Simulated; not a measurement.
# DyC4: from a guess to a relaxed structure, part 2 of 2

Aim: relax a trial structure of DyC4 and see where it ends.

DFT PBE, scalar-relativistic, plane waves, PAW; 4f electrons in the core of a trivalent norm-conserving potential. The steps go on from the part before.

### Step 4. Coarse relaxation, continued

The end of the coarse run is made exact in the group found at a tolerance of 0.06 Å and reduced to its primitive cell.

Contents of input.yaml:

```yaml
crystal:
  lattice:
    - [3.6166996194, 0.0, 0.0]
    - [0.0, 3.6166996194, 0.0]
    - [0.0, 0.0, 3.6166996194]
  atoms:
    - { symbol: Dy, position: [0.0, 0.0, 0.0] }
    - { symbol: C, position: [0.0, 0.5, 0.5] }
    - { symbol: C, position: [0.5, 0.0, 0.5] }
    - { symbol: C, position: [0.5, 0.5, 0.0] }
    - { symbol: C, position: [0.5, 0.5, 0.5] }
basis:
  ecutwfc: 630
kpoints:
  mp_grid: { grid: [6, 6, 6] }
hamiltonian:
  xc: pbe
  pseudopotentials:
    kind: paw
    paw: { Dy: "pseudopotentials/pbe/nc/lanthanide_3plus/Dy.nc.paw" }
scf:
  occupations: { method: gaussian, width: 0.1 }
  lower_state_search: "off"
output:
  forces: true
  stress: true
  eigenvalues: true
relax:
  adjacent_minimum: "off"
  f_tol: 0.04
  max_steps: 70
  cell: { stress_tol: 0.4 }
```

Launch:

```bash
> dft run input.yaml --threads 1 --pin off --max-ram 2560MiB --backend cpu --events-out ev --progress --plain --runs-dir out
```

Log, cut to the lines that bear on the results:

```text
[...]
relax step   3: F+E_penalty+E_count = -2174.14023531 eV  Δ(F+E_penalty+E_count) = -9.143e-5 eV  max|allowed force component| = 1.104e-29 eV/Å  Δτ_max = 0.0000 Å  P = +0.106 GPa  Ω = 47.450 Å³  stress off target by 1.06e-1 GPa  SCF on the basis re-selected at this cell (its energy is not [...]
SCF converged after 7 iterations
Free energy (F): -2174.140235 eV
[...]
E sigma→0 (E₀):  -2174.135604 eV
Entropy (-TS):   -0.009263 eV (-1.853 meV/atom)
Fermi energy:    13.057668 eV
[...]
--- Forces (eV/Å), atoms counted from 1 ---
  atom   1  Dy    -0.00000000    -0.00000000     0.00000000
  atom   2  C      0.00000000     0.00000000     0.00000000
  atom   3  C      0.00000000     0.00000000    -0.00000000
  atom   4  C     -0.00000000    -0.00000000    -0.00000000
  atom   5  C      0.00000000     0.00000000     0.00000000
[...]
--- Relaxed structure (2 steps of the walk, 2 accepted, 1 SCFs on fresh bases) ---
  F+E_penalty+E_count = -2174.14023531 eV   max|allowed force component| = 1.104e-29 eV/Å   (the final SCF, on the basis selected at the relaxed cell)
  cell:  # Å, volume = 47.4503 Å³
    - [3.6203152251123885, -6.419766481290786e-35, 0.0]
    - [-6.419766481290786e-35, 3.6203152251123885, -6.419766481290786e-35]
    - [0.0, -6.419766481290786e-35, 3.6203152251123885]
  atoms:
    - { symbol: Dy, position: [1.0650206802116134e-35, -7.765775793209682e-37, -3.550068934038711e-36] }
    - { symbol: C, position: [1.7750344670193552e-36, 0.49999999999999994, 0.49999999999999994] }
    - { symbol: C, position: [0.49999999999999994, 1.4422155044532276e-36, 0.49999999999999994] }
    - { symbol: C, position: [0.49999999999999994, 0.49999999999999994, 3.106310317283873e-36] }
    - { symbol: C, position: [0.49999999999999994, 0.49999999999999994, 0.49999999999999994] }
```

Run time: 7.2 s. Hardware: 1 thread of Arm Neoverse V1, shared host; peak memory 0.3 GiB.

### Step 5. Relaxation on the finer mesh

The end of the coarse run is made exact in the group found at a tolerance of 0.06 Å and reduced to its primitive cell.

Contents of input.yaml:

```yaml
crystal:
  lattice:
    - [3.6203152251, 0.0, 0.0]
    - [0.0, 3.6203152251, 0.0]
    - [0.0, 0.0, 3.6203152251]
  atoms:
    - { symbol: Dy, position: [0.0, 0.0, 0.0] }
    - { symbol: C, position: [0.0, 0.5, 0.5] }
    - { symbol: C, position: [0.5, 0.0, 0.5] }
    - { symbol: C, position: [0.5, 0.5, 0.0] }
    - { symbol: C, position: [0.5, 0.5, 0.5] }
basis:
  ecutwfc: 630
kpoints:
  mp_grid: { grid: [10, 10, 10] }
hamiltonian:
  xc: pbe
  pseudopotentials:
    kind: paw
    paw: { Dy: "pseudopotentials/pbe/nc/lanthanide_3plus/Dy.nc.paw" }
scf:
  occupations: { method: gaussian, width: 0.1 }
output:
  forces: true
  stress: true
  eigenvalues: true
relax:
  adjacent_minimum: "off"
  f_tol: 0.01
  max_steps: 80
  cell: { stress_tol: 0.05 }
```

Launch:

```bash
> dft run input.yaml --threads 1 --pin off --max-ram 2560MiB --backend cpu --events-out ev --progress --plain --runs-dir out
```

Log:

```text
Warning: RAYON_NUM_THREADS=1 ignored (pool sized by the plan → 1); use --threads N
Dy: read from a norm-conserving record beside PAW files; such a site has no one-centre terms, and under a hybrid no exact exchange with its core (scaled_semilocal), whatever hamiltonian.pseudopotentials.frozen_core_exchange says
Engine: dft, aarch64-unknown-linux-gnu
Pseudopotentials: kind: paw
Pseudopotential: Dy, nc, valence charge 11, recommended cutoff 625.861884 eV (normal), <dir>
Pseudopotential: C, paw, valence charge 4, recommended cutoff 420 eV (normal), C.paw
Functional definition: PBE
  parameter kappa = 0.804
  parameter beta = 0.06672455060314922
  exchange = pbe_x(kappa = kappa, mu = beta*pi^2/3)
  correlation = pbe_c(beta = beta)
Crystal: 5 atoms, lattice volume = 47.450 Å³
Basis set: ecut = 630 eV, 1743 PW (Γ), exchange–correlation on 60×60×60 points (8 copies of the dense FFT grid, shifted against one another)
Bands: 19, of which v1, the nominal top of the filled ones, is band 14 counted from 1 (13 counted from 0)
Symmetry: 48 space group operations
Space group: Pm-3m (ITA 221), of the structure as read, at distance tolerance 3.6e-5 Å
k-points: 56 of 1000
Non-local potential: Dy, projectors of the file, l = 0: 2, l = 1: 2, l = 2: 2, l = 3: 1
Non-local potential: C, projectors of the file, l = 0: 2, l = 1: 2, l = 2: 1
PAW form: soft (Blöchl's): semilocal exchange-correlation on the pseudo side does not see the compensation charge
PAW one-centre angular grid: C, 110 points (default); XC on 64 Gauss nodes
Initial density: superposition of atomic densities (chi_scale 0.1, normalization cell, long waves kept (reshape's long-wave potential 0.00 eV rms))
Initial wavefunctions: pseudopotential atomic-orbital guess
Functional: x = pbe(κ = 0.804, μ = 0.2195149727645171), c = pbe(β = 0.06672455060314922)
SCF iter   1: F=—  HF=-2174.822694 eV  |F-HF|=—  |Δ(HF+E_count)|=         —  Δρ=6.34e-2  dr2=3.08e0  ethr=3.10e-3  ⟨swp⟩=6.3  Hψ=5229  notcnv=0
preconditioner: auto → Kerker (q_TF=auto, 2.484 Å⁻¹)  [metal: Δε(μ)=0.019 eV  Ē_g=13.152 eV  σ=0.100 eV  W_gap=0.10  n_scr=18 (ndim 8)  ℏωp=27.0 eV  f_vac=0.000  D(μ)=2.65/eV (n_scr^D=26)]
SCF iter   2: F=—  HF=-2174.252343 eV  |F-HF|=—  |Δ(HF+E_count)|=   5.70e-1  Δρ=2.90e-2  dr2=7.34e-1  ethr=3.10e-3  ⟨swp⟩=3.2  Hψ=2189  notcnv=0  defer=51
SCF iter   3: F=—  HF=-2174.082820 eV  |F-HF|=—  |Δ(HF+E_count)|=   1.70e-1  Δρ=5.47e-3  dr2=1.58e-2  ethr=2.72e-3  ⟨swp⟩=3.2  Hψ=2097  notcnv=0  defer=52
SCF iter   4: F=—  HF=-2174.078185 eV  |F-HF|=—  |Δ(HF+E_count)|=   4.64e-3  Δρ=1.25e-3  dr2=6.39e-4  ethr=5.85e-5  ⟨swp⟩=3.1  Hψ=2589  notcnv=0  defer=38
SCF iter   5: F=—  HF=-2174.078223 eV  |F-HF|=—  |Δ(HF+E_count)|=   3.89e-5  Δρ=2.95e-4  dr2=3.59e-5  ethr=2.37e-6  ⟨swp⟩=2.8  Hψ=1923  notcnv=0  defer=38
SCF iter   6: F=—  HF=-2174.078215 eV  |F-HF|=—  |Δ(HF+E_count)|=   8.16e-6  Δρ=6.76e-5  dr2=1.97e-6  ethr=1.33e-7  ⟨swp⟩=2.8  Hψ=1873  notcnv=0  defer=38
SCF iter   7: F=-2174.078215 eV  HF=-2174.078215 eV  |F-HF|=1.96e-9  |Δ(HF+E_count)|=   2.29e-7  Δρ=9.15e-6  dr2=3.63e-8  ethr=3.70e-10  ⟨swp⟩=10.2  Hψ=7416  notcnv=0
SCF 1 converged in 7 iterations: F = -2174.078215 eV  dr2 = 3.63e-8
relax step   1: F+E_penalty+E_count = -2174.07821506 eV  Δ(F+E_penalty+E_count) = +0.000e0 eV  max|allowed force component| = 3.808e-29 eV/Å  Δτ_max = 0.0000 Å  P = +0.507 GPa  Ω = 47.450 Å³  (7 SCF iters, dr2 threshold 1.00e-7 eV, accepted)
Crystal: 5 atoms, lattice volume = 47.569 Å³
Initial density: handed on by an earlier stage of this run
Initial wavefunctions: those handed on with the density
iter 1 solved again at ethr=2.29e-7 eV; its pass at ethr=3.10e-3 eV (dr2=6.18e-5 eV) is discarded
SCF iter   1: F=—  HF=-2174.078395 eV  |F-HF|=—  |Δ(HF+E_count)|=         —  Δρ=3.06e-4  dr2=5.51e-5  ethr=2.29e-7  ⟨swp⟩=2.2  Hψ=6761  notcnv=0
preconditioner: auto → Kerker (q_TF=auto, 2.483 Å⁻¹)  [metal: Δε(μ)=0.022 eV  Ē_g=12.970 eV  σ=0.100 eV  W_gap=0.13  n_scr=18 (ndim 8)  ℏωp=26.9 eV  f_vac=0.000  D(μ)=3.39/eV (n_scr^D=32)]
SCF iter   2: F=—  HF=-2174.078379 eV  |F-HF|=—  |Δ(HF+E_count)|=   1.66e-5  Δρ=1.37e-4  dr2=1.12e-5  ethr=2.04e-7  ⟨swp⟩=2.0  Hψ=1440  notcnv=0
iter 3 did not close the SCF: its close was put off for the readings that it lacked (scf_convergence_deferred on its scf_iter line)
SCF iter   3: F=-2174.078377 eV  HF=-2174.078377 eV  |F-HF|=2.50e-7  |Δ(HF+E_count)|=   1.94e-6  Δρ=3.17e-5  dr2=4.95e-7  ethr=4.15e-8  ⟨swp⟩=2.0  Hψ=1659  notcnv=0
iter 4 did not close the SCF: its close was put off for the readings that it lacked (scf_convergence_deferred on its scf_iter line)
SCF iter   4: F=-2174.078377 eV  HF=-2174.078377 eV  |F-HF|=5.33e-8  |Δ(HF+E_count)|=   8.03e-8  Δρ=1.26e-5  dr2=7.08e-8  ethr=1.83e-9  ⟨swp⟩=3.3  Hψ=2255  notcnv=0
iter 5 did not close the SCF: its close was put off for the readings that it lacked (scf_convergence_deferred on its scf_iter line)
SCF iter   5: F=-2174.078377 eV  HF=-2174.078377 eV  |F-HF|=5.13e-10  |Δ(HF+E_count)|=   1.47e-8  Δρ=2.09e-6  dr2=1.28e-9  ethr=2.62e-10  ⟨swp⟩=2.3  Hψ=1680  notcnv=0
SCF iter   6: F=-2174.078377 eV  HF=-2174.078377 eV  |F-HF|=1.55e-11  |Δ(HF+E_count)|=  9.96e-11  Δρ=2.79e-7  dr2=2.75e-11  ethr=4.75e-12  ⟨swp⟩=2.9  Hψ=4982  notcnv=0
SCF 2 converged in 6 iterations: F = -2174.078377 eV  dr2 = 2.75e-11
relax step   2: F+E_penalty+E_count = -2174.07837679 eV  Δ(F+E_penalty+E_count) = -1.617e-4 eV  max|allowed force component| = 2.419e-30 eV/Å  Δτ_max = 0.0000 Å  P = +0.116 GPa  Ω = 47.569 Å³  energy of the carried Pulay correction = -6.790e-5 eV  (6 SCF iters, dr2 threshold 5.00e-7 eV, accepted)
Crystal: 5 atoms, lattice volume = 47.604 Å³
iter 1 solved again at ethr=1.98e-8 eV; its pass at ethr=3.10e-3 eV (dr2=5.36e-6 eV) is discarded
SCF iter   1: F=—  HF=-2174.078378 eV  |F-HF|=—  |Δ(HF+E_count)|=         —  Δρ=8.99e-5  dr2=4.79e-6  ethr=1.98e-8  ⟨swp⟩=2.1  Hψ=6747  notcnv=0
preconditioner: auto → Kerker (q_TF=auto, 2.482 Å⁻¹)  [metal: Δε(μ)=0.021 eV  Ē_g=12.967 eV  σ=0.100 eV  W_gap=0.12  n_scr=18 (ndim 8)  ℏωp=26.9 eV  f_vac=0.000  D(μ)=3.38/eV (n_scr^D=32)]
SCF iter   2: F=—  HF=-2174.078370 eV  |F-HF|=—  |Δ(HF+E_count)|=   8.60e-6  Δρ=4.02e-5  dr2=9.83e-7  ethr=1.77e-8  ⟨swp⟩=2.1  Hψ=1468  notcnv=0
SCF iter   3: F=—  HF=-2174.078369 eV  |F-HF|=—  |Δ(HF+E_count)|=   1.78e-7  Δρ=9.37e-6  dr2=4.49e-8  ethr=3.64e-9  ⟨swp⟩=2.0  Hψ=1660  notcnv=0
iter 4 did not close the SCF: its close was put off for the readings that it lacked (scf_convergence_deferred on its scf_iter line)
SCF iter   4: F=-2174.078369 eV  HF=-2174.078369 eV  |F-HF|=3.48e-9  |Δ(HF+E_count)|=   8.11e-9  Δρ=3.29e-6  dr2=4.71e-9  ethr=1.66e-10  ⟨swp⟩=3.2  Hψ=2211  notcnv=0
iter 5 did not close the SCF: its close was put off for the readings that it lacked (scf_convergence_deferred on its scf_iter line)
SCF iter   5: F=-2174.078369 eV  HF=-2174.078369 eV  |F-HF|=1.05e-11  |Δ(HF+E_count)|=  9.41e-10  Δρ=5.27e-7  dr2=6.81e-11  ethr=1.74e-11  ⟨swp⟩=2.4  Hψ=1779  notcnv=0
SCF iter   6: F=-2174.078369 eV  HF=-2174.078369 eV  |F-HF|=1.36e-12  |Δ(HF+E_count)|=  2.73e-12  Δρ=8.50e-8  dr2=2.49e-12  ethr=1.00e-12  ⟨swp⟩=3.3  Hψ=4530  notcnv=0
SCF 3 converged in 6 iterations: F = -2174.078369 eV  dr2 = 2.49e-12
relax step   3: F+E_penalty+E_count = -2174.07836942 eV  Δ(F+E_penalty+E_count) = +7.367e-6 eV  max|allowed force component| = 3.261e-30 eV/Å  Δτ_max = 0.0000 Å  P = +0.001 GPa  Ω = 47.604 Å³  energy of the carried Pulay correction = -8.800e-5 eV  (6 SCF iters, dr2 threshold 3.34e-8 eV, accepted)
Initial wavefunctions: pseudopotential atomic-orbital guess (no wavefunctions were taken with the density)
iter 1 solved again at ethr=6.91e-7 eV; its pass at ethr=3.10e-3 eV (dr2=1.87e-4 eV) is discarded
SCF iter   1: F=—  HF=-2174.078466 eV  |F-HF|=—  |Δ(HF+E_count)|=         —  Δρ=8.22e-6  dr2=3.16e-9  ethr=6.91e-7  ⟨swp⟩=4.9  Hψ=9412  notcnv=0
eigensolver tolerance schedule: the retry pair's looser diagonalisation over-reported the residual by 59027.66 of it (diagonalisation noise at an unbounded share of the residual, at the tolerance the schedule requests for it); recorded, not acted on — ethr = c·dr2/N_el stays at c = 1.0e-1
SCF iter   2: F=—  HF=-2174.078461 eV  |F-HF|=—  |Δ(HF+E_count)|=   5.43e-6  Δρ=4.50e-6  dr2=1.22e-9  ethr=1.17e-11  ⟨swp⟩=5.2  Hψ=3597  notcnv=0
SCF iter   3: F=—  HF=-2174.078461 eV  |F-HF|=—  |Δ(HF+E_count)|=   1.61e-9  Δρ=1.94e-6  dr2=2.38e-10  ethr=4.53e-12  ⟨swp⟩=2.6  Hψ=1858  notcnv=0
iter 4 did not close the SCF: its close was put off for the readings that it lacked (scf_convergence_deferred on its scf_iter line)
SCF iter   4: F=-2174.078461 eV  HF=-2174.078461 eV  |F-HF|=1.36e-12  |Δ(HF+E_count)|=  3.89e-10  Δρ=7.13e-8  dr2=2.61e-12  ethr=1.00e-12  ⟨swp⟩=2.8  Hψ=1922  notcnv=0
iter 5 did not close the SCF: its close was put off for the readings that it lacked (scf_convergence_deferred on its scf_iter line)
SCF iter   5: F=-2174.078461 eV  HF=-2174.078461 eV  |F-HF|=9.09e-13  |Δ(HF+E_count)|=  2.91e-11  Δρ=4.11e-8  dr2=8.05e-13  ethr=1.00e-12  ⟨swp⟩=1.4  Hψ=1146  notcnv=0
iter 6 did not close the SCF: its close was put off for the readings that it lacked (scf_convergence_deferred on its scf_iter line)
SCF iter   6: F=-2174.078461 eV  HF=-2174.078461 eV  |F-HF|=4.55e-13  |Δ(HF+E_count)|=  9.46e-11  Δρ=2.12e-8  dr2=1.59e-13  ethr=1.00e-12  ⟨swp⟩=1.4  Hψ=1224  notcnv=0
iter 7 did not close the SCF: its close was put off for the readings that it lacked (scf_convergence_deferred on its scf_iter line)
SCF iter   7: F=-2174.078461 eV  HF=-2174.078461 eV  |F-HF|=0.00e0  |Δ(HF+E_count)|=  8.14e-11  Δρ=7.11e-9  dr2=1.60e-14  ethr=1.00e-12  ⟨swp⟩=1.3  Hψ=1111  notcnv=0
SCF iter   8: F=-2174.078461 eV  HF=-2174.078461 eV  |F-HF|=4.55e-13  |Δ(HF+E_count)|=  5.50e-11  Δρ=4.17e-9  dr2=4.13e-15  ethr=1.00e-12  ⟨swp⟩=4.4  Hψ=4405  notcnv=0
SCF 4 converged in 8 iterations: F = -2174.078461 eV  dr2 = 4.13e-15
relax step   4: F+E_penalty+E_count = -2174.07846104 eV  Δ(F+E_penalty+E_count) = -9.162e-5 eV  max|allowed force component| = 3.432e-30 eV/Å  Δτ_max = 0.0000 Å  P = +0.004 GPa  Ω = 47.604 Å³  stress off target by 3.99e-3 GPa  SCF on the basis re-selected at this cell (its energy is not comparable with the rows above)  (8 SCF iters)
basis re-selected at this cell: Δ(F+E_penalty+E_count) = -9.162e-5 eV, ΔP = +0.003 GPa vs the last step (what re-selecting the basis moved, of the pressure what is left beyond the Pulay correction that the steps carried, after the strain that the cell walked since its last selection, with what the two solves' SCF thresholds leave and, on support functions, any second-order correction that the steps lacked; it is no measure of the basis error at this ecutwfc). This SCF's stress stands 3.99e-3 GPa from its target on what of the cell is left free (relax.cell.stress_tol is 5.00e-2 GPa) and its largest allowed force component is 3.43e-30 eV/Å (relax.f_tol is 1.00e-2 eV/Å): within both
SCF converged after 8 iterations
Free energy (F): -2174.078461 eV
Harris-Foulkes:  -2174.078461 eV  (|F-HF|=4.55e-13)
Internal energy: -2174.061571 eV  (E = F + TS)
E sigma→0 (E₀):  -2174.070016 eV
Entropy (-TS):   -0.016890 eV (-3.378 meV/atom)
Fermi energy:    12.972873 eV
--- Per-component energies (eV) ---
  E_band       = 4.624121
  E_kinetic    = 622.609494
  E_local      = -572.006689  (includes V_loc(G=0)·N_el)
  E_nonlocal   = 134.766688
  E_hartree    = 137.679799
  E_xc         = -487.540863
  E_vxc        = -436.081191  (∫ρ·V_xc dr)
  E_paw        = -391.717343  (= ΣΔE_a)
  E_vpaw       = -20.023781  (= ΣTr[D̂ρ^β])
  E_aug_tail   = 0.000002  (compensation charges beyond the density's cutoff)
  E_ewald      = -1617.852659
  E_smearing   = -0.016890  (= −TS)
  E_closure    = 0.000000  (closes the sum)
  Σ components = -2174.078461   (vs F -2174.078461, Δ=0.00e0)
--- Forces (eV/Å), atoms counted from 1 ---
  atom   1  Dy    -0.00000000     0.00000000     0.00000000
  atom   2  C      0.00000000     0.00000000    -0.00000000
  atom   3  C      0.00000000    -0.00000000     0.00000000
  atom   4  C     -0.00000000     0.00000000    -0.00000000
  atom   5  C     -0.00000000     0.00000000     0.00000000
  max |Σ_I F_I| component: 2.04e-30 eV/Å
--- Stress (GPa, compression-positive) ---
        0.003995      -0.000000      -0.000000
       -0.000000       0.003995       0.000000
        0.000000       0.000000       0.003995
  P = ⅓ Tr σ = 0.0040 GPa (0.040 kbar)
--- Band table (eV; the first three rows and the last of 56) ---
  k-point 0: bands = ["-33.0612", "-8.9325", "-8.9325", "-8.9325", "-4.0765", "4.7633", "4.7633", "5.5119", "5.5119", "5.5119", "9.6521", "13.4366", "13.4366", "13.4366", "14.5050", "14.5050", "14.5050", "16.5466", "16.5466"]
  k-point 1: bands = ["-33.0595", "-8.9998", "-8.9259", "-8.9259", "-3.9549", "3.8968", "4.8229", "5.5155", "5.5155", "6.2482", "10.0484", "12.8902", "13.1518", "13.1518", "14.3213", "14.3422", "14.3422", "16.7373", "17.1742"]
  k-point 2: bands = ["-33.0550", "-9.1669", "-8.9088", "-8.9088", "-3.6214", "2.7331", "4.9906", "5.5222", "5.5222", "7.1134", "11.1058", "11.8841", "12.6389", "12.6389", "13.8570", "13.9218", "13.9218", "17.2734", "17.5150"]
  k-point 55: bands = ["-33.0080", "-9.2358", "-9.2358", "-9.2358", "-1.0389", "1.2248", "1.2248", "1.2248", "9.4909", "9.4909", "9.4909", "15.0916", "15.0916", "16.0930", "16.0930", "16.0930", "16.1438", "16.1438", "16.1438"]
--- Relaxed structure (3 steps of the walk, 3 accepted, 1 SCFs on fresh bases) ---
  F+E_penalty+E_count = -2174.07846104 eV   max|allowed force component| = 3.432e-30 eV/Å   (the final SCF, on the basis selected at the relaxed cell)
  cell:  # Å, volume = 47.6038 Å³
    - [3.624215531454805, 0.0, 0.0]
    - [-6.419766481290786e-35, 3.624215531454805, 0.0]
    - [0.0, 0.0, 3.624215531454805]
  atoms:
    - { symbol: Dy, position: [-8.533822131567603e-35, 8.866308708108878e-37, -6.871389248797842e-36] }
    - { symbol: C, position: [7.64719126075038e-35, 0.5, 0.5] }
    - { symbol: C, position: [0.5, -3.457860396167529e-35, 0.5] }
    - { symbol: C, position: [0.5, 0.5, -2.438234894732377e-36] }
    - { symbol: C, position: [0.5, 0.5, 0.5] }
```

It took 25 s on 1 thread of Arm Neoverse V1, shared host; peak memory 0.34 GiB.

Relaxation path:

```csv
step,energy from step 1 (eV/cell),largest force component (eV/Å),pressure (GPa),volume (Å³)
1,0.0000,0.0000,0.51,47.45
2,-0.0002,0.0000,0.12,47.57
3,-0.0002,0.0000,0.00,47.60
4,-0.0002,0.0000,0.00,47.60
```

Step 1 is the start. Step 4 repeats the geometry before it on a plane-wave basis chosen anew for that cell, so its energy need not be comparable with the rows above.

|  | before | after | change |
| --- | --- | --- | --- |
| a (Å) | 3.620 | 3.624 | +0.1 % |
| b (Å) | 3.620 | 3.624 | +0.1 % |
| c (Å) | 3.620 | 3.624 | +0.1 % |
| volume (Å³/atom) | 9.49 | 9.52 | +0.3 % |
| shortest distance (Å) | 1.810 | 1.812 | +0.1 % |
| space group (0.01 Å) | Pm-3m | Pm-3m | same |

Forces and stress were held to the start's 48 operations: a distortion of lower symmetry was not tested.

### Step 6. Summary of results

What follows sums up all 2 parts. Changes of volume or cell count from the first structure of part 1.

| quantity | value |
| --- | --- |
| symmetry at the end (tolerance 0.05 Å) | space group Pm-3m (No. 221) |
| conventional cell | a = 3.624 Å, b = 3.624 Å, c = 3.624 Å, α = 90.00°, β = 90.00°, γ = 90.00° |
| volume | 9.52 Å³/atom |
| energy over the elements | +2.17 eV/atom |
| gap on the mesh | none (metal) |

**Reading.** The space group Pm-3m (No. 221) is kept, and the volume per atom shrinks by 72.6 % from the first guess. The formation energy is positive, so the separate elements lie lower. No finished test with a distortion of lower symmetry is shown, so the end may be a saddle point. The runs treat Dy without spin-orbit coupling. The lanthanide's 4f electrons sit in the core of its potential, so it is trivalent by construction and shows no f bands or moments.

